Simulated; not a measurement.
# Sr3Co: one candidate structure, part 2 of 3

Aim: relax Sr3Co from this start, Cu3Au (L1_2) type (Pm-3m, No. 221), and see where it ends.

DFT PBE, scalar-relativistic, plane waves, PAW. The steps go on from the part before.

## (3) Rough relaxation on the coarse mesh

File input.yaml:

```yaml
crystal:
  lattice:
    - [4.7228922443, 0.0, 0.0]
    - [0.0, 4.7228922443, 0.0]
    - [0.0, 0.0, 4.7228922443]
  atoms:
    - { symbol: Sr, position: [0.0, 0.5, 0.5] }
    - { symbol: Sr, position: [0.5, 0.0, 0.5] }
    - { symbol: Sr, position: [0.5, 0.5, 0.0] }
    - { symbol: Co, position: [0.0, 0.0, 0.0] }
basis:
  ecutwfc: 420
kpoints:
  mp_grid: { grid: [4, 4, 4] }
hamiltonian:
  xc: pbe
scf:
  occupations: { method: gaussian, width: 0.1 }
  lower_state_search: "off"
output:
  forces: true
  stress: true
  eigenvalues: true
relax:
  adjacent_minimum: "off"
  f_tol: 0.04
  max_steps: 70
  cell: { stress_tol: 0.4 }
```

Command:

```bash
dft run input.yaml --threads 1 --pin off --max-ram 2560MiB --backend cpu --events-out ev --progress --plain --runs-dir out
```

Log:

```text
Warning: RAYON_NUM_THREADS=1 ignored (pool sized by the plan → 1); use --threads N
Engine: dft, aarch64-unknown-linux-gnu
Pseudopotentials: kind: paw
Pseudopotential: Sr, paw, valence charge 10, recommended cutoff 420 eV (normal), Sr.paw
Pseudopotential: Co, paw, valence charge 17, recommended cutoff 420 eV (normal), Co.paw
Functional definition: PBE
  parameter kappa = 0.804
  parameter beta = 0.06672455060314922
  exchange = pbe_x(kappa = kappa, mu = beta*pi^2/3)
  correlation = pbe_c(beta = beta)
Crystal: 4 atoms, lattice volume = 105.347 Å³
Basis set: ecut = 420 eV, 2103 PW (Γ), exchange–correlation on 64×64×64 points (8 copies of the dense FFT grid, shifted against one another)
Bands: 29, of which v1, the nominal top of the filled ones, is band 24 counted from 1 (23 counted from 0)
Symmetry: 48 space group operations
Space group: Pm-3m (ITA 221), of the structure as read, at distance tolerance 4.7e-5 Å
k-points: 10 of 64
Non-local potential: Sr, projectors of the file, l = 0: 3, l = 1: 2, l = 2: 2
Non-local potential: Co, projectors of the file, l = 0: 3, l = 1: 2, l = 2: 3, l = 3: 1
PAW form: soft (Blöchl's): semilocal exchange-correlation on the pseudo side does not see the compensation charge
PAW one-centre angular grid: Sr, 110 points (default); XC on 64 Gauss nodes
PAW one-centre angular grid: Co, 590 points (default); XC on 64 Gauss nodes
Initial density: superposition of atomic densities (neutral atoms: chi_scale 0, normalization atom), corrected by the library's trained network
Initial wavefunctions: pseudopotential atomic-orbital guess
Functional: x = pbe(κ = 0.804, μ = 0.2195149727645171), c = pbe(β = 0.06672455060314922)
SCF iter   1: F=—  HF=-15755.551852 eV  |F-HF|=—  |Δ(HF+E_count)|=         —  Δρ=1.10e-2  dr2=1.78e-1  ethr=1.77e-3  ⟨swp⟩=8.2  Hψ=1507  notcnv=0
preconditioner: auto → Resta (q_TF=auto, 2.385 Å⁻¹)  ε∞=4.4  [insulator: Δε(μ)=0.241 eV  Ē_g=11.343 eV  σ=0.100 eV  W_gap=0.90  n_scr=26 (ndim 8)  ℏωp=20.8 eV  f_vac=0.000  D(μ)=1.73/eV (n_scr^D=6)  ε∞_Penn≈4.4]
SCF iter   2: F=—  HF=-15755.540317 eV  |F-HF|=—  |Δ(HF+E_count)|=   1.15e-2  Δρ=7.75e-3  dr2=8.06e-2  ethr=3.79e-4  ⟨swp⟩=1.1  Hψ=373  notcnv=0
SCF iter   3: F=—  HF=-15755.534783 eV  |F-HF|=—  |Δ(HF+E_count)|=   5.53e-3  Δρ=4.37e-3  dr2=2.00e-2  ethr=1.71e-4  ⟨swp⟩=1.7  Hψ=294  notcnv=0
SCF iter   4: F=—  HF=-15755.534432 eV  |F-HF|=—  |Δ(HF+E_count)|=   3.50e-4  Δρ=1.86e-3  dr2=3.73e-3  ethr=4.26e-5  ⟨swp⟩=1.0  Hψ=286  notcnv=0
SCF iter   5: F=—  HF=-15755.534298 eV  |F-HF|=—  |Δ(HF+E_count)|=   1.34e-4  Δρ=4.22e-4  dr2=1.81e-4  ethr=7.94e-6  ⟨swp⟩=1.0  Hψ=286  notcnv=0
SCF iter   6: F=—  HF=-15755.534296 eV  |F-HF|=—  |Δ(HF+E_count)|=   2.82e-6  Δρ=6.27e-5  dr2=4.26e-6  ethr=3.85e-7  ⟨swp⟩=1.0  Hψ=286  notcnv=0
SCF iter   7: F=—  HF=-15755.534188 eV  |F-HF|=—  |Δ(HF+E_count)|=   1.07e-4  Δρ=4.23e-6  dr2=1.11e-8  ethr=2.13e-10  ⟨swp⟩=7.7  Hψ=1619  notcnv=0
SCF iter   8: F=-15755.534188 eV  HF=-15755.534188 eV  |F-HF|=6.80e-9  |Δ(HF+E_count)|=   2.79e-9  Δρ=2.73e-6  dr2=8.61e-9  ethr=2.37e-11  ⟨swp⟩=2.0  Hψ=843  notcnv=0
SCF 1 converged in 8 iterations: F = -15755.534188 eV  dr2 = 8.61e-9
relax step   1: F+E_penalty+E_count = -15755.53418818 eV  Δ(F+E_penalty+E_count) = +0.000e0 eV  max|allowed force component| = 1.801e-29 eV/Å  Δτ_max = 0.0000 Å  P = +8.087 GPa  Ω = 105.347 Å³  (8 SCF iters, dr2 threshold 1.00e-7 eV, accepted)
Crystal: 4 atoms, lattice volume = 121.518 Å³
Basis set: ecut = 420 eV, 2373 PW (Γ), exchange–correlation on 64×64×64 points (8 copies of the dense FFT grid, shifted against one another)
Initial density: handed on by an earlier stage of this run
Initial wavefunctions: those handed on with the density
SCF iter   1: F=—  HF=-15756.305282 eV  |F-HF|=—  |Δ(HF+E_count)|=         —  Δρ=6.85e-2  dr2=5.79e0  ethr=3.10e-3  ⟨swp⟩=7.9  Hψ=1450  notcnv=0
preconditioner: auto → Kerker (q_TF=auto, 2.329 Å⁻¹)  [metal: Δε(μ)=0.072 eV  Ē_g=11.354 eV  σ=0.100 eV  W_gap=0.37  n_scr=26 (ndim 8)  ℏωp=19.4 eV  f_vac=0.000  D(μ)=3.88/eV (n_scr^D=26)]
SCF iter   2: F=—  HF=-15756.084608 eV  |F-HF|=—  |Δ(HF+E_count)|=   2.21e-1  Δρ=1.13e-2  dr2=2.38e-1  ethr=3.10e-3  ⟨swp⟩=1.9  Hψ=401  notcnv=0  defer=1
SCF iter   3: F=—  HF=-15756.075723 eV  |F-HF|=—  |Δ(HF+E_count)|=   8.89e-3  Δρ=3.09e-3  dr2=8.36e-3  ethr=5.06e-4  ⟨swp⟩=1.2  Hψ=289  notcnv=0  defer=3
SCF iter   4: F=—  HF=-15756.077469 eV  |F-HF|=—  |Δ(HF+E_count)|=   1.75e-3  Δρ=1.06e-3  dr2=1.64e-3  ethr=1.78e-5  ⟨swp⟩=2.6  Hψ=511  notcnv=0  defer=3
SCF iter   5: F=—  HF=-15756.077367 eV  |F-HF|=—  |Δ(HF+E_count)|=   1.03e-4  Δρ=5.00e-4  dr2=3.12e-4  ethr=3.49e-6  ⟨swp⟩=2.4  Hψ=395  notcnv=0  defer=3
SCF iter   6: F=—  HF=-15756.077271 eV  |F-HF|=—  |Δ(HF+E_count)|=   9.52e-5  Δρ=2.20e-4  dr2=5.53e-5  ethr=6.64e-7  ⟨swp⟩=1.5  Hψ=305  notcnv=0  defer=3
SCF iter   7: F=—  HF=-15756.077269 eV  |F-HF|=—  |Δ(HF+E_count)|=   2.07e-6  Δρ=5.08e-5  dr2=3.02e-6  ethr=1.18e-7  ⟨swp⟩=1.7  Hψ=305  notcnv=0  defer=3
SCF iter   8: F=—  HF=-15756.077269 eV  |F-HF|=—  |Δ(HF+E_count)|=   1.17e-7  Δρ=1.89e-5  dr2=4.34e-7  ethr=8.51e-10  ⟨swp⟩=8.2  Hψ=1327  notcnv=0
SCF iter   9: F=-15756.077269 eV  HF=-15756.077269 eV  |F-HF|=1.63e-7  |Δ(HF+E_count)|=  8.49e-10  Δρ=1.29e-5  dr2=1.85e-7  ethr=8.51e-10  ⟨swp⟩=3.3  Hψ=763  notcnv=0
SCF 2 converged in 9 iterations: F = -15756.077269 eV  dr2 = 1.85e-7
relax step   2: F+E_penalty+E_count = -15756.07726898 eV  Δ(F+E_penalty+E_count) = -5.431e-1 eV  max|allowed force component| = 4.043e-30 eV/Å  Δτ_max = 0.0000 Å  P = +3.162 GPa  Ω = 121.518 Å³  energy of the carried Pulay correction = -1.719e-3 eV  (9 SCF iters, dr2 threshold 4.00e-7 eV, accepted)
Crystal: 4 atoms, lattice volume = 134.759 Å³
Basis set: ecut = 420 eV, 2601 PW (Γ), exchange–correlation on 64×64×64 points (8 copies of the dense FFT grid, shifted against one another)
SCF iter   1: F=—  HF=-15756.323937 eV  |F-HF|=—  |Δ(HF+E_count)|=         —  Δρ=4.92e-2  dr2=3.39e0  ethr=3.10e-3  ⟨swp⟩=8.4  Hψ=1210  notcnv=0
preconditioner: auto → Resta (q_TF=auto, 2.289 Å⁻¹)  ε∞=3.6  [insulator: Δε(μ)=0.157 eV  Ē_g=11.360 eV  σ=0.100 eV  W_gap=0.55  n_scr=26 (ndim 8)  ℏωp=18.4 eV  f_vac=0.000  D(μ)=4.79/eV (n_scr^D=32)  ε∞_Penn≈3.6]
SCF iter   2: F=—  HF=-15756.216226 eV  |F-HF|=—  |Δ(HF+E_count)|=   1.08e-1  Δρ=1.31e-2  dr2=2.43e-1  ethr=3.10e-3  ⟨swp⟩=1.0  Hψ=370  notcnv=0
preconditioner: auto → Kerker (q_TF=auto, 2.289 Å⁻¹)  [metal: Δε(μ)=0.069 eV  Ē_g=1.988 eV  σ=0.100 eV  W_gap=0.37  n_scr=26 (ndim 8)  ℏωp=12.4 eV  f_vac=0.000  D(μ)=6.17/eV (n_scr^D=56)]
SCF iter   3: F=—  HF=-15756.214026 eV  |F-HF|=—  |Δ(HF+E_count)|=   2.20e-3  Δρ=3.23e-3  dr2=1.22e-2  ethr=5.16e-4  ⟨swp⟩=1.0  Hψ=287  notcnv=0
SCF iter   4: F=—  HF=-15756.215974 eV  |F-HF|=—  |Δ(HF+E_count)|=   1.95e-3  Δρ=1.89e-3  dr2=4.72e-3  ethr=2.60e-5  ⟨swp⟩=1.2  Hψ=289  notcnv=0
SCF iter   5: F=—  HF=-15756.215901 eV  |F-HF|=—  |Δ(HF+E_count)|=   7.31e-5  Δρ=2.74e-4  dr2=1.12e-4  ethr=1.00e-5  ⟨swp⟩=1.0  Hψ=287  notcnv=0
SCF iter   6: F=—  HF=-15756.215656 eV  |F-HF|=—  |Δ(HF+E_count)|=   2.45e-4  Δρ=1.47e-4  dr2=2.92e-5  ethr=2.39e-7  ⟨swp⟩=2.0  Hψ=318  notcnv=0
SCF iter   7: F=—  HF=-15756.215656 eV  |F-HF|=—  |Δ(HF+E_count)|=   2.35e-8  Δρ=1.44e-4  dr2=2.81e-5  ethr=6.22e-8  ⟨swp⟩=1.0  Hψ=287  notcnv=0
SCF iter   8: F=—  HF=-15756.215656 eV  |F-HF|=—  |Δ(HF+E_count)|=   3.29e-7  Δρ=4.60e-5  dr2=2.81e-6  ethr=5.98e-8  ⟨swp⟩=1.0  Hψ=287  notcnv=0
SCF iter   9: F=-15756.215656 eV  HF=-15756.215656 eV  |F-HF|=1.59e-7  |Δ(HF+E_count)|=   4.51e-8  Δρ=1.04e-5  dr2=1.49e-7  ethr=8.51e-10  ⟨swp⟩=7.0  Hψ=1186  notcnv=0
SCF 3 converged in 9 iterations: F = -15756.215656 eV  dr2 = 1.49e-7
relax step   3: F+E_penalty+E_count = -15756.21565579 eV  Δ(F+E_penalty+E_count) = -1.384e-1 eV  max|allowed force component| = 2.942e-30 eV/Å  Δτ_max = 0.0000 Å  P = +0.329 GPa  Ω = 134.759 Å³  energy of the carried Pulay correction = -2.956e-3 eV  (9 SCF iters, dr2 threshold 4.00e-7 eV, accepted)
Basis set: ecut = 420 eV, 2601 PW (Γ), exchange–correlation on 72×72×72 points (8 copies of the dense FFT grid, shifted against one another)
Initial wavefunctions: pseudopotential atomic-orbital guess (no wavefunctions were taken with the density)
iter 1 solved again at ethr=3.98e-5 eV; its pass at ethr=3.10e-3 eV (dr2=1.87e-2 eV) is discarded
SCF iter   1: F=—  HF=-15756.224917 eV  |F-HF|=—  |Δ(HF+E_count)|=         —  Δρ=1.55e-3  dr2=9.39e-4  ethr=3.98e-5  ⟨swp⟩=2.0  Hψ=1913  notcnv=0
eigensolver tolerance schedule: the retry pair's looser diagonalisation over-reported the residual by 18.93 of it (diagonalisation noise at 0.33 of the residual, at the tolerance the schedule requests for it); recorded, not acted on — ethr = c·dr2/N_el stays at c = 1.0e-1
preconditioner: auto → Kerker (q_TF=auto, 2.289 Å⁻¹)  [metal: Δε(μ)=0.058 eV  Ē_g=1.963 eV  σ=0.100 eV  W_gap=0.31  n_scr=26 (ndim 8)  ℏωp=12.4 eV  f_vac=0.000  D(μ)=6.36/eV (n_scr^D=56)]
SCF iter   2: F=—  HF=-15756.237861 eV  |F-HF|=—  |Δ(HF+E_count)|=   1.29e-2  Δρ=1.03e-3  dr2=5.88e-4  ethr=2.00e-6  ⟨swp⟩=2.0  Hψ=525  notcnv=0
SCF iter   3: F=—  HF=-15756.241691 eV  |F-HF|=—  |Δ(HF+E_count)|=   3.83e-3  Δρ=5.07e-4  dr2=2.55e-4  ethr=1.25e-6  ⟨swp⟩=2.0  Hψ=365  notcnv=0
SCF iter   4: F=—  HF=-15756.241965 eV  |F-HF|=—  |Δ(HF+E_count)|=   2.75e-4  Δρ=1.10e-4  dr2=1.75e-5  ethr=5.42e-7  ⟨swp⟩=2.0  Hψ=325  notcnv=0
SCF iter   5: F=—  HF=-15756.241912 eV  |F-HF|=—  |Δ(HF+E_count)|=   5.40e-5  Δρ=4.84e-5  dr2=3.57e-6  ethr=3.73e-8  ⟨swp⟩=1.0  Hψ=290  notcnv=0
SCF iter   6: F=—  HF=-15756.241907 eV  |F-HF|=—  |Δ(HF+E_count)|=   4.68e-6  Δρ=9.15e-6  dr2=1.27e-7  ethr=7.61e-9  ⟨swp⟩=1.0  Hψ=290  notcnv=0
SCF iter   7: F=—  HF=-15756.241907 eV  |F-HF|=—  |Δ(HF+E_count)|=   4.21e-9  Δρ=2.10e-6  dr2=6.60e-9  ethr=2.70e-10  ⟨swp⟩=1.2  Hψ=297  notcnv=0
SCF iter   8: F=-15756.241907 eV  HF=-15756.241907 eV  |F-HF|=4.37e-11  |Δ(HF+E_count)|=  4.51e-10  Δρ=2.82e-7  dr2=9.21e-11  ethr=5.45e-12  ⟨swp⟩=5.3  Hψ=1092  notcnv=0
SCF 4 converged in 8 iterations: F = -15756.241907 eV  dr2 = 9.21e-11
relax step   4: F+E_penalty+E_count = -15756.24190684 eV  Δ(F+E_penalty+E_count) = -2.625e-2 eV  max|allowed force component| = 3.796e-30 eV/Å  Δτ_max = 0.0000 Å  P = +0.767 GPa  Ω = 134.759 Å³  stress off target by 7.67e-1 GPa  SCF on the basis re-selected at this cell (its energy is not comparable with the rows above)  (8 SCF iters)
basis re-selected at this cell: Δ(F+E_penalty+E_count) = -2.625e-2 eV, ΔP = +0.439 GPa vs the last step (what re-selecting the basis moved, of the pressure what is left beyond the Pulay correction that the steps carried, after the strain that the cell walked since its last selection, with what the two solves' SCF thresholds leave and, on support functions, any second-order correction that the steps lacked; it is no measure of the basis error at this ecutwfc). The dense FFT grid was sized anew with the basis: this SCF ran on 36×36×36 points, the steps before it on 32×32×32, so part of this shift can come from that change (see relax.cell in the input reference). This SCF's stress stands 7.67e-1 GPa from its target on what of the cell is left free (relax.cell.stress_tol is 4.00e-1 GPa) and its largest allowed force component is 3.80e-30 eV/Å (relax.f_tol is 4.00e-2 eV/Å): not within both, so this SCF does not close the relaxation
Crystal: 4 atoms, lattice volume = 138.807 Å³
Basis set: ecut = 420 eV, 2721 PW (Γ), exchange–correlation on 72×72×72 points (8 copies of the dense FFT grid, shifted against one another)
iter 1 solved again at ethr=7.93e-4 eV; its pass at ethr=3.10e-3 eV (dr2=3.73e-1 eV) is discarded
SCF iter   1: F=—  HF=-15756.263187 eV  |F-HF|=—  |Δ(HF+E_count)|=         —  Δρ=1.61e-2  dr2=3.76e-1  ethr=7.93e-4  ⟨swp⟩=1.0  Hψ=1544  notcnv=0
preconditioner: auto → Kerker (q_TF=auto, 2.278 Å⁻¹)  [metal: Δε(μ)=0.025 eV  Ē_g=1.964 eV  σ=0.100 eV  W_gap=0.14  n_scr=26 (ndim 8)  ℏωp=12.2 eV  f_vac=0.000  D(μ)=6.44/eV (n_scr^D=56)]
SCF iter   2: F=—  HF=-15756.254411 eV  |F-HF|=—  |Δ(HF+E_count)|=   8.78e-3  Δρ=6.26e-3  dr2=6.09e-2  ethr=7.93e-4  ⟨swp⟩=1.0  Hψ=290  notcnv=0
SCF iter   3: F=—  HF=-15756.253309 eV  |F-HF|=—  |Δ(HF+E_count)|=   1.10e-3  Δρ=4.64e-4  dr2=6.71e-5  ethr=1.30e-4  ⟨swp⟩=1.0  Hψ=290  notcnv=0
SCF iter   4: F=—  HF=-15756.253484 eV  |F-HF|=—  |Δ(HF+E_count)|=   1.75e-4  Δρ=1.19e-4  dr2=1.90e-5  ethr=1.43e-7  ⟨swp⟩=2.3  Hψ=529  notcnv=0
SCF iter   5: F=—  HF=-15756.253486 eV  |F-HF|=—  |Δ(HF+E_count)|=   2.58e-6  Δρ=1.40e-5  dr2=5.12e-7  ethr=4.04e-8  ⟨swp⟩=1.0  Hψ=290  notcnv=0
SCF iter   6: F=-15756.253486 eV  HF=-15756.253486 eV  |F-HF|=1.17e-7  |Δ(HF+E_count)|=   1.83e-8  Δρ=1.03e-5  dr2=1.84e-7  ethr=8.51e-10  ⟨swp⟩=6.9  Hψ=1315  notcnv=0
SCF 5 converged in 6 iterations: F = -15756.253486 eV  dr2 = 1.84e-7
relax step   5: F+E_penalty+E_count = -15756.25348622 eV  Δ(F+E_penalty+E_count) = -1.158e-2 eV  max|allowed force component| = 3.977e-30 eV/Å  Δτ_max = 0.0000 Å  P = +0.195 GPa  Ω = 138.807 Å³  energy of the carried Pulay correction = -4.163e-4 eV  (6 SCF iters, dr2 threshold 4.00e-7 eV, accepted)
iter 1 solved again at ethr=2.58e-5 eV; its pass at ethr=3.10e-3 eV (dr2=1.21e-2 eV) is discarded
SCF iter   1: F=—  HF=-15756.253026 eV  |F-HF|=—  |Δ(HF+E_count)|=         —  Δρ=2.53e-4  dr2=3.44e-6  ethr=2.58e-5  ⟨swp⟩=2.7  Hψ=2039  notcnv=0
eigensolver tolerance schedule: the retry pair's looser diagonalisation over-reported the residual by 3516.48 of it (diagonalisation noise at an unbounded share of the residual, at the tolerance the schedule requests for it); recorded, not acted on — ethr = c·dr2/N_el stays at c = 1.0e-1
preconditioner: auto → Kerker (q_TF=auto, 2.278 Å⁻¹)  [metal: Δε(μ)=0.051 eV  Ē_g=1.927 eV  σ=0.100 eV  W_gap=0.27  n_scr=26 (ndim 8)  ℏωp=12.2 eV  f_vac=0.000  D(μ)=6.85/eV (n_scr^D=80)]
SCF iter   2: F=—  HF=-15756.253646 eV  |F-HF|=—  |Δ(HF+E_count)|=   6.20e-4  Δρ=1.36e-4  dr2=2.47e-6  ethr=7.32e-9  ⟨swp⟩=3.7  Hψ=798  notcnv=0
SCF iter   3: F=—  HF=-15756.253824 eV  |F-HF|=—  |Δ(HF+E_count)|=   1.78e-4  Δρ=3.90e-5  dr2=5.17e-7  ethr=5.26e-9  ⟨swp⟩=1.0  Hψ=290  notcnv=0
SCF iter   4: F=—  HF=-15756.253837 eV  |F-HF|=—  |Δ(HF+E_count)|=   1.30e-5  Δρ=2.37e-6  dr2=4.66e-9  ethr=1.10e-9  ⟨swp⟩=1.0  Hψ=290  notcnv=0
iter 5 did not close the SCF: its close was put off for the readings that it lacked (scf_convergence_deferred on its scf_iter line)
SCF iter   5: F=-15756.253837 eV  HF=-15756.253837 eV  |F-HF|=3.12e-9  |Δ(HF+E_count)|=   2.46e-9  Δρ=1.03e-6  dr2=1.26e-9  ethr=9.92e-12  ⟨swp⟩=2.4  Hψ=516  notcnv=0
SCF iter   6: F=-15756.253837 eV  HF=-15756.253837 eV  |F-HF|=9.46e-11  |Δ(HF+E_count)|=   3.31e-9  Δρ=1.95e-7  dr2=6.31e-11  ethr=2.68e-12  ⟨swp⟩=3.8  Hψ=1131  notcnv=0
SCF 6 converged in 6 iterations: F = -15756.253837 eV  dr2 = 6.31e-11
relax step   6: F+E_penalty+E_count = -15756.25383696 eV  Δ(F+E_penalty+E_count) = -3.507e-4 eV  max|allowed force component| = 5.851e-30 eV/Å  Δτ_max = 0.0000 Å  P = +0.191 GPa  Ω = 138.807 Å³  stress off target by 1.91e-1 GPa  SCF on the basis re-selected at this cell (its energy is not comparable with the rows above)  (6 SCF iters)
basis re-selected at this cell: Δ(F+E_penalty+E_count) = -3.507e-4 eV, ΔP = -0.004 GPa vs the last step (what re-selecting the basis moved, of the pressure what is left beyond the Pulay correction that the steps carried, after the strain that the cell walked since its last selection, with what the two solves' SCF thresholds leave and, on support functions, any second-order correction that the steps lacked; it is no measure of the basis error at this ecutwfc). This SCF's stress stands 1.91e-1 GPa from its target on what of the cell is left free (relax.cell.stress_tol is 4.00e-1 GPa) and its largest allowed force component is 5.85e-30 eV/Å (relax.f_tol is 4.00e-2 eV/Å): within both
SCF converged after 6 iterations
Free energy (F): -15756.253837 eV
Harris-Foulkes:  -15756.253837 eV  (|F-HF|=9.46e-11)
Internal energy: -15756.219572 eV  (E = F + TS)
E sigma→0 (E₀):  -15756.236704 eV
Entropy (-TS):   -0.034265 eV (-8.566 meV/atom)
Fermi energy:    7.580130 eV
--- Per-component energies (eV) ---
  E_band       = -725.027803
  E_kinetic    = 1183.745491
  E_local      = -6519.247417  (includes V_loc(G=0)·N_el)
  E_nonlocal   = 1071.966990
  E_hartree    = 2422.114235
  E_xc         = -672.769230
  E_vxc        = -682.978012  (∫ρ·V_xc dr)
  E_paw        = -9605.958925  (= ΣΔE_a)
  E_vpaw       = -622.743640  (= ΣTr[D̂ρ^β])
  E_aug_tail   = 0.000064  (compensation charges beyond the density's cutoff)
  E_ewald      = -3636.070779
  E_smearing   = -0.034265  (= −TS)
  E_closure    = -0.000000  (closes the sum)
  Σ components = -15756.253837   (vs F -15756.253837, Δ=0.00e0)
--- Forces (eV/Å), atoms counted from 1 ---
  atom   1  Sr     0.00000000     0.00000000    -0.00000000
  atom   2  Sr    -0.00000000    -0.00000000     0.00000000
  atom   3  Sr    -0.00000000     0.00000000     0.00000000
  atom   4  Co    -0.00000000     0.00000000    -0.00000000
  max |Σ_I F_I| component: 8.68e-30 eV/Å
--- Stress (GPa, compression-positive) ---
        0.190841       0.000000      -0.000000
        0.000000       0.190841       0.000000
       -0.000000       0.000000       0.190841
  P = ⅓ Tr σ = 0.1908 GPa (1.908 kbar)
--- Band table (eV; the first three rows and the last of 10) ---
  k-point 0: bands = ["-86.0686", "-49.3959", "-49.3959", "-49.3959", "-28.4001", "-28.2969", "-28.2969", "-10.7020", "-10.7020", "-10.7020", "-10.2910", "-10.2910", "-10.2910", "-10.1409", "-10.1409", "-10.1409", "3.4145", "5.9447", "6.6406", "6.6406", "7.0207", "7.0207", "7.0207", "8.7260", "8.7260", "8.7260", "8.7968", "8.7968", "9.7702"]
  k-point 1: bands = ["-86.0686", "-49.3959", "-49.3959", "-49.3959", "-28.3869", "-28.3100", "-28.2968", "-10.6594", "-10.6594", "-10.6326", "-10.3102", "-10.3102", "-10.2981", "-10.2352", "-10.1685", "-10.1685", "3.8817", "6.0820", "6.7179", "6.8325", "7.0975", "7.1197", "7.1197", "7.9243", "8.6079", "8.6079", "8.7361", "9.0831", "9.6922"]
  k-point 2: bands = ["-86.0686", "-49.3959", "-49.3959", "-49.3959", "-28.3657", "-28.3313", "-28.2966", "-10.6038", "-10.6038", "-10.4739", "-10.4186", "-10.3472", "-10.3472", "-10.3053", "-10.1914", "-10.1914", "4.9335", "5.2551", "7.0168", "7.1805", "7.2480", "7.2480", "7.2639", "7.3624", "8.3863", "8.3863", "8.7492", "9.6897", "9.8418"]
  k-point 9: bands = ["-86.0687", "-49.3959", "-49.3959", "-49.3959", "-28.3306", "-28.3306", "-28.3306", "-10.9634", "-10.6003", "-10.6003", "-10.6003", "-10.2065", "-10.2065", "-10.1056", "-10.1056", "-10.1056", "5.4042", "6.4893", "6.4893", "6.4893", "7.3594", "7.3594", "7.9837", "7.9837", "7.9837", "8.4169", "8.4169", "8.4169", "8.7735"]
--- Relaxed structure (4 steps of the walk, 4 accepted, 2 SCFs on fresh bases) ---
  F+E_penalty+E_count = -15756.25383696 eV   max|allowed force component| = 5.851e-30 eV/Å   (the final SCF, on the basis selected at the relaxed cell)
  cell:  # Å, volume = 138.8067 Å³
    - [5.177698655518784, -8.345696425678021e-34, -1.79753461476142e-33]
    - [-9.629649721936181e-34, 5.177698655518784, 5.135813185032629e-34]
    - [-1.79753461476142e-33, 5.135813185032629e-34, 5.177698655518784]
  atoms:
    - { symbol: Sr, position: [7.221212695078591e-36, 0.5, 0.5] }
    - { symbol: Sr, position: [0.5, -6.424755412500779e-36, 0.5] }
    - { symbol: Sr, position: [0.5, 0.5, -8.424554366210601e-48] }
    - { symbol: Co, position: [-5.564581547354245e-35, 2.1398152324280537e-35, -8.789067301073732e-48] }
```

Wall time 13 s (1 thread of Arm Neoverse V2, shared host); peak memory 0.37 GiB.

Step by step:

```
step  energy from step 1 (eV/cell)  largest force component (eV/Å)  pressure (GPa)  volume (Å³)
   1                        0.0000                          0.0000            8.09       105.35
   2                       -0.5431                          0.0000            3.16       121.52
   3                       -0.6815                          0.0000            0.33       134.76
   4                       -0.7077                          0.0000            0.77       134.76
   5                       -0.7193                          0.0000            0.19       138.81
   6                       -0.7196                          0.0000            0.19       138.81
```

Step 1 is the start. Steps 4, 6 each repeat the geometry before them on a plane-wave basis chosen anew, so the energy can jump there without any move.

|  | before | after | change |
| --- | --- | --- | --- |
| a (Å) | 4.723 | 5.178 | +9.6 % |
| b (Å) | 4.723 | 5.178 | +9.6 % |
| c (Å) | 4.723 | 5.178 | +9.6 % |
| volume (Å³/atom) | 26.34 | 34.70 | +31.8 % |
| shortest distance (Å) | 3.340 | 3.661 | +9.6 % |
| space group (0.01 Å) | Pm-3m | Pm-3m | same |

The run keeps the 48 symmetry operations of the start, so it could not have lowered the symmetry.

[end of part 2 of 3]
